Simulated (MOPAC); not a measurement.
# InNH3O (SMILES [NH2][In][OH]) at AM1, part 2 of 2

MOPAC 23.2.5.

## (3) The singlet cation: a geometry optimisation at AM1

The input, run.mop:

```
am1 charge=1 disp cycles=300 gnorm=0.05 aux(precision=6) threads=1
job H3InNO

N -1.108705 1 -0.107174 1 -0.771994 1
In 1.336325 1 -0.090600 1 -0.444078 1
O 0.379835 1 -0.082767 1 1.550076 1
H -1.787872 1 -0.111423 1 -1.493509 1
H -1.534051 1 -0.106977 1 0.131548 1
H 0.954544 1 -0.073279 1 2.294755 1
```

Started as:

```bash
$ mopac run.mop
```

run.out:

```text
MOPAC v23.2.5
AM1 CALCULATION RESULTS

 *  AM1        - The AM1 Hamiltonian to be used
 *
 *
 *
 *                 CHARGE ON SYSTEM = +1
 *
 *
 *
 *  THREADS=1  - MULTI-THREADING NOT USED
 *  CYCLES=    - DO A MAXIMUM OF 300 STEPS
 *  GNORM      - EXIT WHEN GRADIENT NORM DROPS BELOW 0.050
 *  AUX        - OUTPUT AUXILIARY INFORMATION
 *  DISP       - PRINT DISPERSION AND HYDROGEN BOND ENERGIES
am1 charge=1 disp cycles=300 gnorm=0.05 aux(precision=6) threads=1
 job H3InNO

   ATOM   CHEMICAL          X               Y               Z
  NUMBER   SYMBOL      (ANGSTROMS)     (ANGSTROMS)     (ANGSTROMS)

     1       N         -1.10870500  *  -0.10717400  *  -0.77199400  *
     2      In          1.33632500  *  -0.09060000  *  -0.44407800  *
     3       O          0.37983500  *  -0.08276700  *   1.55007600  *
     4       H         -1.78787200  *  -0.11142300  *  -1.49350900  *
     5       H         -1.53405100  *  -0.10697700  *   0.13154800  *
     6       H          0.95454400  *  -0.07327900  *   2.29475500  *

          CARTESIAN COORDINATES

    NO.       ATOM           X           Y           Z

     1         N         -1.1087     -0.1072     -0.7720
     2        In          1.3363     -0.0906     -0.4441
     3         O          0.3798     -0.0828      1.5501
     4         H         -1.7879     -0.1114     -1.4935
     5         H         -1.5341     -0.1070      0.1315
     6         H          0.9545     -0.0733      2.2948

           Empirical Formula: H3 N O In  =     6 atoms

      MOLECULAR POINT GROUP   :   Cs

      RHF CALCULATION, NO. OF DOUBLY OCCUPIED LEVELS = 8

          Geometry optimization using EF

          DIAGONAL MATRIX USED AS START HESSIAN

 CYCLE:     1 TIME:   0.004 TIME LEFT:  2.00D  GRAD.:    75.329 HEAT:  259.6631
 CYCLE:     2 TIME:   0.000 TIME LEFT:  2.00D  GRAD.:   142.913 HEAT:  258.5398
 CYCLE:     3 TIME:   0.004 TIME LEFT:  2.00D  GRAD.:   108.304 HEAT:  250.9293
 CYCLE:     4 TIME:   0.004 TIME LEFT:  2.00D  GRAD.:    61.019 HEAT:  246.1436
 CYCLE:     5 TIME:   0.000 TIME LEFT:  2.00D  GRAD.:    72.569 HEAT:  244.3699
 CYCLE:     6 TIME:   0.004 TIME LEFT:  2.00D  GRAD.:    63.811 HEAT:  242.7654
 CYCLE:     7 TIME:   0.000 TIME LEFT:  2.00D  GRAD.:    49.966 HEAT:  240.9518
 CYCLE:     8 TIME:   0.004 TIME LEFT:  2.00D  GRAD.:    29.331 HEAT:  238.6404
 CYCLE:     9 TIME:   0.000 TIME LEFT:  2.00D  GRAD.:    23.374 HEAT:  237.4020
 CYCLE:    10 TIME:   0.004 TIME LEFT:  2.00D  GRAD.:    18.927 HEAT:  236.8727
 CYCLE:    11 TIME:   0.000 TIME LEFT:  2.00D  GRAD.:    19.884 HEAT:  236.3004
 CYCLE:    12 TIME:   0.004 TIME LEFT:  2.00D  GRAD.:    16.423 HEAT:  235.8752
 CYCLE:    13 TIME:   0.004 TIME LEFT:  2.00D  GRAD.:    17.803 HEAT:  235.4180
 CYCLE:    14 TIME:   0.004 TIME LEFT:  2.00D  GRAD.:    21.923 HEAT:  234.9837
 CYCLE:    15 TIME:   0.000 TIME LEFT:  2.00D  GRAD.:    22.390 HEAT:  234.3628
 CYCLE:    16 TIME:   0.004 TIME LEFT:  2.00D  GRAD.:    23.474 HEAT:  233.6330
 CYCLE:    17 TIME:   0.000 TIME LEFT:  2.00D  GRAD.:    27.206 HEAT:  231.5775
 CYCLE:    18 TIME:   0.004 TIME LEFT:  2.00D  GRAD.:    28.284 HEAT:  228.8527
 CYCLE:    19 TIME:   0.000 TIME LEFT:  2.00D  GRAD.:   113.965 HEAT:  226.5780
 CYCLE:    20 TIME:   0.004 TIME LEFT:  2.00D  GRAD.:    60.808 HEAT:  224.0526
 CYCLE:    21 TIME:   0.004 TIME LEFT:  2.00D  GRAD.:    60.549 HEAT:  223.5404
 CYCLE:    22 TIME:   0.000 TIME LEFT:  2.00D  GRAD.:    36.198 HEAT:  222.0118
 CYCLE:    23 TIME:   0.004 TIME LEFT:  2.00D  GRAD.:    29.951 HEAT:  221.9425
 CYCLE:    24 TIME:   0.000 TIME LEFT:  2.00D  GRAD.:    41.467 HEAT:  221.2216
 CYCLE:    25 TIME:   0.004 TIME LEFT:  2.00D  GRAD.:    35.661 HEAT:  221.0344
 CYCLE:    26 TIME:   0.000 TIME LEFT:  2.00D  GRAD.:    15.635 HEAT:  220.5741
 CYCLE:    27 TIME:   0.004 TIME LEFT:  2.00D  GRAD.:    12.762 HEAT:  220.2031
 CYCLE:    28 TIME:   0.000 TIME LEFT:  2.00D  GRAD.:    15.376 HEAT:  219.8150
 CYCLE:    29 TIME:   0.000 TIME LEFT:  2.00D  GRAD.:    24.578 HEAT:  219.3569
 CYCLE:    30 TIME:   0.004 TIME LEFT:  2.00D  GRAD.:    27.246 HEAT:  219.1826
 CYCLE:    31 TIME:   0.000 TIME LEFT:  2.00D  GRAD.:    14.196 HEAT:  218.7691
 CYCLE:    32 TIME:   0.004 TIME LEFT:  2.00D  GRAD.:     8.294 HEAT:  218.6731
 CYCLE:    33 TIME:   0.000 TIME LEFT:  2.00D  GRAD.:     6.175 HEAT:  218.6110
 CYCLE:    34 TIME:   0.004 TIME LEFT:  2.00D  GRAD.:     5.986 HEAT:  218.5868
 CYCLE:    35 TIME:   0.000 TIME LEFT:  2.00D  GRAD.:     4.799 HEAT:  218.5633
 CYCLE:    36 TIME:   0.000 TIME LEFT:  2.00D  GRAD.:     4.825 HEAT:  218.4728
 CYCLE:    37 TIME:   0.004 TIME LEFT:  2.00D  GRAD.:     3.744 HEAT:  218.4301
 CYCLE:    38 TIME:   0.000 TIME LEFT:  2.00D  GRAD.:     4.273 HEAT:  218.4051
 CYCLE:    39 TIME:   0.004 TIME LEFT:  2.00D  GRAD.:     4.046 HEAT:  218.3948
 CYCLE:    40 TIME:   0.000 TIME LEFT:  2.00D  GRAD.:    10.396 HEAT:  218.3106
 CYCLE:    41 TIME:   0.000 TIME LEFT:  2.00D  GRAD.:     8.295 HEAT:  218.2422
 CYCLE:    42 TIME:   0.004 TIME LEFT:  2.00D  GRAD.:    25.180 HEAT:  218.1658
 CYCLE:    43 TIME:   0.004 TIME LEFT:  2.00D  GRAD.:    11.425 HEAT:  218.0720
 CYCLE:    44 TIME:   0.000 TIME LEFT:  2.00D  GRAD.:     4.260 HEAT:  217.9875
 CYCLE:    45 TIME:   0.004 TIME LEFT:  2.00D  GRAD.:     9.101 HEAT:  217.9641
 CYCLE:    46 TIME:   0.000 TIME LEFT:  2.00D  GRAD.:     5.369 HEAT:  217.9425
 CYCLE:    47 TIME:   0.000 TIME LEFT:  2.00D  GRAD.:     4.182 HEAT:  217.9081
 CYCLE:    48 TIME:   0.008 TIME LEFT:  2.00D  GRAD.:     2.916 HEAT:  217.8948
 CYCLE:    49 TIME:   0.004 TIME LEFT:  2.00D  GRAD.:     2.562 HEAT:  217.8888
 CYCLE:    50 TIME:   0.000 TIME LEFT:  2.00D  GRAD.:     1.644 HEAT:  217.8789
 CYCLE:    51 TIME:   0.004 TIME LEFT:  2.00D  GRAD.:     2.157 HEAT:  217.8706
 CYCLE:    52 TIME:   0.004 TIME LEFT:  2.00D  GRAD.:     1.518 HEAT:  217.8684
 CYCLE:    53 TIME:   0.000 TIME LEFT:  2.00D  GRAD.:     1.609 HEAT:  217.8663
 CYCLE:    54 TIME:   0.004 TIME LEFT:  2.00D  GRAD.:     4.798 HEAT:  217.8540
 CYCLE:    55 TIME:   0.000 TIME LEFT:  2.00D  GRAD.:     3.156 HEAT:  217.8430
 CYCLE:    56 TIME:   0.004 TIME LEFT:  2.00D  GRAD.:     2.651 HEAT:  217.8271
 CYCLE:    57 TIME:   0.000 TIME LEFT:  2.00D  GRAD.:     1.763 HEAT:  217.8189
 CYCLE:    58 TIME:   0.004 TIME LEFT:  2.00D  GRAD.:     0.414 HEAT:  217.8179
 CYCLE:    59 TIME:   0.000 TIME LEFT:  2.00D  GRAD.:     0.673 HEAT:  217.8172
 CYCLE:    60 TIME:   0.004 TIME LEFT:  2.00D  GRAD.:     0.643 HEAT:  217.8170
 CYCLE:    61 TIME:   0.000 TIME LEFT:  2.00D  GRAD.:     2.887 HEAT:  217.8223
 CYCLE:    62 TIME:   0.004 TIME LEFT:  2.00D  GRAD.:     0.491 HEAT:  217.8168
 CYCLE:    63 TIME:   0.000 TIME LEFT:  2.00D  GRAD.:     0.380 HEAT:  217.8166
 CYCLE:    64 TIME:   0.004 TIME LEFT:  2.00D  GRAD.:     0.327 HEAT:  217.8164
 CYCLE:    65 TIME:   0.000 TIME LEFT:  2.00D  GRAD.:     0.178 HEAT:  217.8164
 CYCLE:    66 TIME:   0.004 TIME LEFT:  2.00D  GRAD.:     0.121 HEAT:  217.8163
 CYCLE:    67 TIME:   0.000 TIME LEFT:  2.00D  GRAD.:     0.178 HEAT:  217.8164
 CYCLE:    68 TIME:   0.000 TIME LEFT:  2.00D  GRAD.:     0.033 HEAT:  217.8163

     GRADIENT =  0.03275 IS LESS THAN CUTOFF =  0.05000

 -------------------------------------------------------------------------------
 am1 charge=1 disp cycles=300 gnorm=0.05 aux(precision=6) threads=1
 job H3InNO

     GEOMETRY OPTIMISED USING EIGENVECTOR FOLLOWING (EF).
     SCF FIELD WAS ACHIEVED

                              AM1 CALCULATION

          FINAL HEAT OF FORMATION =        217.81632 KCAL/MOL =     911.34350 KJ/MOL

          TOTAL ENERGY            =     -14128.21434 KCAL/MOL = ELECTRONIC ENERGY + CORE-CORE REPULSION
          ENERGY OF ATOMS         =      14346.03067 KCAL/MOL
                              SUM =        217.81632 KCAL/MOL
          DISPERSION ENERGY       =          0.00000 KCAL/MOL
                              SUM =        217.81632 KCAL/MOL = FINAL HEAT OF FORMATION

          TOTAL ENERGY            =       -612.65736 EV
          ELECTRONIC ENERGY       =      -1188.17355 EV
          CORE-CORE REPULSION     =        575.51619 EV
          COSMO AREA              =        101.82 SQUARE ANGSTROMS
          COSMO VOLUME            =         82.67 CUBIC ANGSTROMS

          GRADIENT NORM           =          0.03275          =       0.01337 PER ATOM
          IONIZATION POTENTIAL    =         15.857372 EV
          HOMO LUMO ENERGIES (EV) =        -15.857 -8.351
          NO. OF FILLED LEVELS    =          8
          MOLECULAR WEIGHT        =        147.8498         POINT GROUP:  Cs

          MOLECULAR DIMENSIONS (Angstroms)

            Atom       Atom       Distance
            H     6    H     4     5.32805
            H     5    O     3     1.68111
            H     4    O     3     0.68120

          SCF CALCULATIONS        =         75

          WALL-CLOCK TIME         =      0.148 SECONDS
          COMPUTATION TIME        =      0.079 SECONDS

   ATOM   CHEMICAL          X               Y               Z
  NUMBER   SYMBOL      (ANGSTROMS)     (ANGSTROMS)     (ANGSTROMS)

     1       N         -1.07543310  *  -0.22499200  *  -1.44822014  *
     2      In          0.67815542  *   0.02416912  *  -0.07050331  *
     3       O          1.46860388  *  -0.33520141  *   1.91562065  *
     4       H         -0.78229450  *  -0.76246587  *  -2.24104676  *
     5       H         -1.37856560  *   0.68280947  *  -1.74385370  *
     6       H          2.35641827  *   0.00797074  *   1.99487181  *

                             CARTESIAN COORDINATES

   1    N       -1.075433101    -0.224991999    -1.448220138
   2   In        0.678155420     0.024169125    -0.070503308
   3    O        1.468603882    -0.335201412     1.915620649
   4    H       -0.782294499    -0.762465868    -2.241046757
   5    H       -1.378565602     0.682809473    -1.743853700
   6    H        2.356418271     0.007970736     1.994871812

           Empirical Formula: H3 N O In  =     6 atoms

      MOLECULAR POINT GROUP   :   Cs

                  EIGENVALUES
 -39.95779 -37.98032 -22.42557 -21.91159 -20.27997 -18.27604 -17.33016 -15.85737
  -8.35074  -5.98034  -5.58125  -3.81856  -1.35251  -0.20459   1.03422

              NET ATOMIC CHARGES AND DIPOLE CONTRIBUTIONS

  ATOM NO.   TYPE          CHARGE      No. of ELECS.   s-Pop       p-Pop
    1          N          -0.116490        5.1165     1.67559     3.44090
    2         In           0.789222        2.2108     1.44222     0.76855
    3          O          -0.314444        6.3144     1.88035     4.43409
    4          H           0.199569        0.8004     0.80043
    5          H           0.199589        0.8004     0.80041
    6          H           0.242554        0.7574     0.75745
 DIPOLE           X         Y         Z       TOTAL
 POINT-CHG.    -1.182     0.846    -3.855     4.119
 HYBRID         1.169     0.505    -0.061     1.274
 SUM           -0.013     1.350    -3.915     4.142

          ATOMIC ORBITAL ELECTRON POPULATIONS

     Atom    s        px        py        pz
    1  N   1.67559   0.92690   1.17758   1.33643
    2 In   1.44222   0.25167   0.09788   0.41900
    3  O   1.88035   1.36529   1.77964   1.28916
    4  H   0.80043
    5  H   0.80041
    6  H   0.75745

 *                    *
 * JOB ENDED NORMALLY *
 *                    *

 TOTAL JOB TIME:             0.15 SECONDS

 == MOPAC DONE ==
```

Wall time 0.18 s (1 thread of Intel Xeon 6975P-C (Granite Rapids), shared host).

Step by step:

```tsv
step	energy from the first frame kept (eV)	largest force (eV/Å)
0	0.0000	2.6152
3	-0.5863	1.3453
6	-0.8114	1.2558
9	-0.9883	0.4350
12	-1.0514	0.5099
15	-1.1288	0.5904
18	-1.4347	2.7623
21	-1.6327	0.9915
24	-1.6751	1.0370
27	-1.7280	0.3511
30	-1.7733	0.3999
33	-1.7812	0.1406
36	-1.7880	0.0962
39	-1.7932	0.2651
42	-1.8036	0.2760
45	-1.8092	0.1479
48	-1.8115	0.0797
51	-1.8124	0.0406
54	-1.8135	0.1067
57	-1.8146	0.0107
60	-1.8144	0.0753
63	-1.8146	0.0070
66	-1.8146	0.0056
67	-1.8146	0.0010
```

After the run. Bond lengths: N1–In2 2.244 Å, In2–O3 2.168 Å, N1–H4 1.002 Å, N1–H5 1.002 Å, O3–H6 0.955 Å. Angles: N1–In2–O3 146.0°, In2–N1–H4 108.5°, In2–N1–H5 108.5°, In2–O3–H6 110.8°, H4–N1–H5 110.0°.

## (4) What came out

The summary covers parts 1 to 2.

Level: AM1.

| quantity | value |
| --- | --- |
| run 1, AM1: total energy at the end | -22.86612 Eh |
| run 1, AM1: dipole moment | 3.27 D |
| run 1, AM1: HOMO energy (over α and β) | -9.04 eV |
| run 1, AM1: LUMO energy (over α and β) | -0.84 eV |
| run 1, AM1: heat of formation | -2.7 kcal/mol |
| run 1, AM1: ⟨S²⟩ | 0.758 |
| singlet cation: total energy at the end | -22.51474 Eh |
| singlet cation: HOMO energy | -15.86 eV |
| singlet cation: LUMO energy | -8.35 eV |
| singlet cation: HOMO–LUMO gap | 7.51 eV |
| singlet cation: heat of formation | 217.8 kcal/mol |
| adiabatic ionisation energy (to the singlet cation, no zero-point term) | 9.561 eV |

The adiabatic ionisation energy (to the singlet cation, no zero-point term) is 9.56 eV (220 kcal/mol). The optimisation (run 1, AM1) took 69 steps and changed the energy by -1.000 eV. The optimisation (singlet cation) took 67 steps and changed the energy by -1.815 eV.
